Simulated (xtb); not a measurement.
**GFN1-xTB run of quartet CH5GeO**

What is the solvation energy at fixed shape (GBSA, cs2) of quartet CH5GeO at GFN1-xTB? 

The results are computed with xtb 6.7.1.

1 further run of the same task is left out (it didn't finish).

## 1. Starting point

The species is CH5GeO (8 atoms), meant as a quartet with charge 0. SMILES of the parent species: `[CH3][GeH][OH]`. The shape is that of a PBE0-D4/def2-TZVP optimisation. This is one conformer, not always the lowest. That shape belongs to the parent species and isn't relaxed for this state.

Bond lengths: C1–Ge2 1.954 Å, Ge2–O3 1.792 Å, C1–H4 1.090 Å, C1–H5 1.092 Å, C1–H6 1.090 Å, Ge2–H7 1.564 Å, O3–H8 0.960 Å. Angles: C1–Ge2–O3 103.5°, C1–Ge2–H7 112.3°, O3–Ge2–H7 107.9°, Ge2–C1–H4 110.3°, Ge2–C1–H5 108.7°, Ge2–C1–H6 109.9°, Ge2–O3–H8 112.7°, H4–C1–H5 109.5°, H4–C1–H6 109.3°, H5–C1–H6 109.1°.

## 2. Energy and gradient at GFN1-xTB

The input, .CHRG:

```
0
```

The input, .UHF:

```
3
```

The input, geo.gen:

```
8 C
 C Ge O H
   1  1     -0.66970000      0.83740000     -0.54280000
   2  2      0.88220000     -0.27890000     -0.13900000
   3  3      0.16010000     -1.76890000      0.54640000
   4  4     -0.34980000      1.80770000     -0.92350000
   5  4     -1.24760000      0.97830000      0.37330000
   6  4     -1.29600000      0.34730000     -1.28770000
   7  4      1.80210000      0.35770000      0.95400000
   8  4      0.81090000     -2.33790000      0.96360000
```

On the command line:

```console
xtb --gfn1 -v --grad -- geo.gen > out.txt 2> xtb.err
```

What it wrote:

```text
* xtb version 6.7.1
[...]
[WARNING] Please study the warnings concerning your input carefully
-1- prog_main_parseArguments: The use of '--gfn1' is discouraged, please use '--gfn 1' next time
########################################################################
[...]
          :  # basis functions                  28          :
[...]
          :  # electrons                        19          :
[...]
          :  Hamiltonian                  GFN1-xTB          :
[...]
          :  net charge                          0          :
          :  unpaired electrons                  3          :
[...]
   *** convergence criteria satisfied after 20 iterations ***
[...]
         ::                     SUMMARY                     ::
         :::::::::::::::::::::::::::::::::::::::::::::::::::::
         :: total energy             -10.835725048554 Eh    ::
         :: gradient norm              0.075184588012 Eh/a0 ::
         :: HOMO-LUMO gap              0.254748611168 eV    ::
         ::.................................................::
         :: HOMO orbital eigv.        -3.784408492609 eV    ::
         :: LUMO orbital eigv.        -3.529659881441 eV    ::
         ::.................................................::
         :: SCC energy               -10.919276956827 Eh    ::
         :: -> electrostatic           0.050227003415 Eh    ::
         :: repulsion energy           0.085374568502 Eh    ::
         :: dispersion energy         -0.001822660229 Eh    ::
         :: halogen bond corr.         0.000000000000 Eh    ::
         :: add. restraining           0.000000000000 Eh    ::
         :: total charge               0.000000000000 e     ::
         ::.................................................::
[...]
        11        0.9926           -0.1390745              -3.7844 (HOMO)
        12        0.0069           -0.1297126              -3.5297 (LUMO)
[...]
     #   Z sym  total        # sym  WBO       # sym  WBO       # sym  WBO
 ---------------------------------------------------------------------------
     1   6      3.706 --     4      0.971     6      0.965     5      0.964
                             2      0.670
     2  32      3.066 --     3      1.146     7      0.781     1      0.670
                             6      0.146     5      0.133     4      0.110
     3   8      2.104 --     2      1.146     8      0.863
     4   1      1.127 --     1      0.971     2      0.110
     5   1      1.144 --     1      0.964     2      0.133
     6   1      1.157 --     1      0.965     2      0.146
     7   1      0.940 --     2      0.781
     8   1      0.973 --     3      0.863
 ---------------------------------------------------------------------------
[...]
          | TOTAL ENERGY              -10.835725048554 Eh   |
          | GRADIENT NORM               0.075184588012 Eh/α |
          | HOMO-LUMO GAP               0.254748611168 eV   |
           -------------------------------------------------
[...]
```

Standard error:

```text
normal termination of xtb
```

Run time: 0.022 s. Hardware: 1 thread of Arm Neoverse V1, shared host.

## 3. Energy and forces at GFN1-xTB (GBSA cs2)

geo.gen is that of step 2.

On the command line:

```console
xtb geo.gen --gbsa cs2 -v --gfn 1 -c 0 -u 3 --grad > out.txt 2> xtb.err
```

What it wrote, cut to the lines that bear on the results:

```text
* xtb version 6.7.1
[...]
      * Solvation model:               GBSA
        Solvent                        cs2
[...]
        Solvent mass                       7.6130E+01 g/mol
[...]
          :  # basis functions                  28          :
[...]
          :  # electrons                        19          :
[...]
          :  Hamiltonian                  GFN1-xTB          :
[...]
          :  net charge                          0          :
          :  unpaired electrons                  3          :
[...]
   *** convergence criteria satisfied after 18 iterations ***
[...]
         ::                     SUMMARY                     ::
         :::::::::::::::::::::::::::::::::::::::::::::::::::::
         :: total energy             -10.843425541638 Eh    ::
         :: w/o Gsasa/hb/shift       -10.844611936633 Eh    ::
         :: gradient norm              0.074090283733 Eh/a0 ::
         :: HOMO-LUMO gap              0.251528821843 eV    ::
         ::.................................................::
         :: HOMO orbital eigv.        -3.860465770693 eV    ::
         :: LUMO orbital eigv.        -3.608936948850 eV    ::
         ::.................................................::
         :: SCC energy               -10.926977449911 Eh    ::
         :: -> electrostatic           0.059098540552 Eh    ::
         :: -> Gsolv                  -0.008569916062 Eh    ::
         ::    -> Gelec               -0.009756311057 Eh    ::
         ::    -> Gsasa               -0.004199047597 Eh    ::
         ::    -> Ghb                  0.000000000000 Eh    ::
         ::    -> Gshift               0.005385442593 Eh    ::
[...]
        11        0.9920           -0.1418695              -3.8605 (HOMO)
        12        0.0073           -0.1326260              -3.6089 (LUMO)
[...]
          | TOTAL ENERGY              -10.843425541638 Eh   |
          | GRADIENT NORM               0.074090283733 Eh/α |
          | HOMO-LUMO GAP               0.251528821843 eV   |
           -------------------------------------------------
[...]
```

Standard error:

```text
normal termination of xtb
```

It took 0.022 s on 1 thread of Arm Neoverse V1, shared host.

## 4. Results

Level: GFN1-xTB.

| quantity | value |
| --- | --- |
| gas phase: total energy | -10.83573 Eh |
| gas phase: dipole moment | 2.43 D |
| gas phase: HOMO energy (partly filled) | -3.78 eV |
| gas phase: LUMO energy | -3.53 eV |
| gas phase: dispersion energy | -4.79 kJ/mol |
| gas phase: largest force on an atom | 2.685 eV/Å |
| GBSA, cs2: total energy | -10.84343 Eh |
| GBSA, cs2: dipole moment | 2.95 D |
| GBSA, cs2: HOMO energy (partly filled) | -3.86 eV |
| GBSA, cs2: LUMO energy | -3.61 eV |
| GBSA, cs2: dispersion energy | -4.79 kJ/mol |
| GBSA, cs2: solvent term in the energy | -22.5 kJ/mol |
| GBSA, cs2: largest force on an atom | 2.672 eV/Å |
| energy change from gas to solvent at fixed shape | -0.210 eV |

In words: The solvent model (GBSA, cs2) lowers the energy by 0.21 eV (−4.8 kcal/mol) at the same shape.
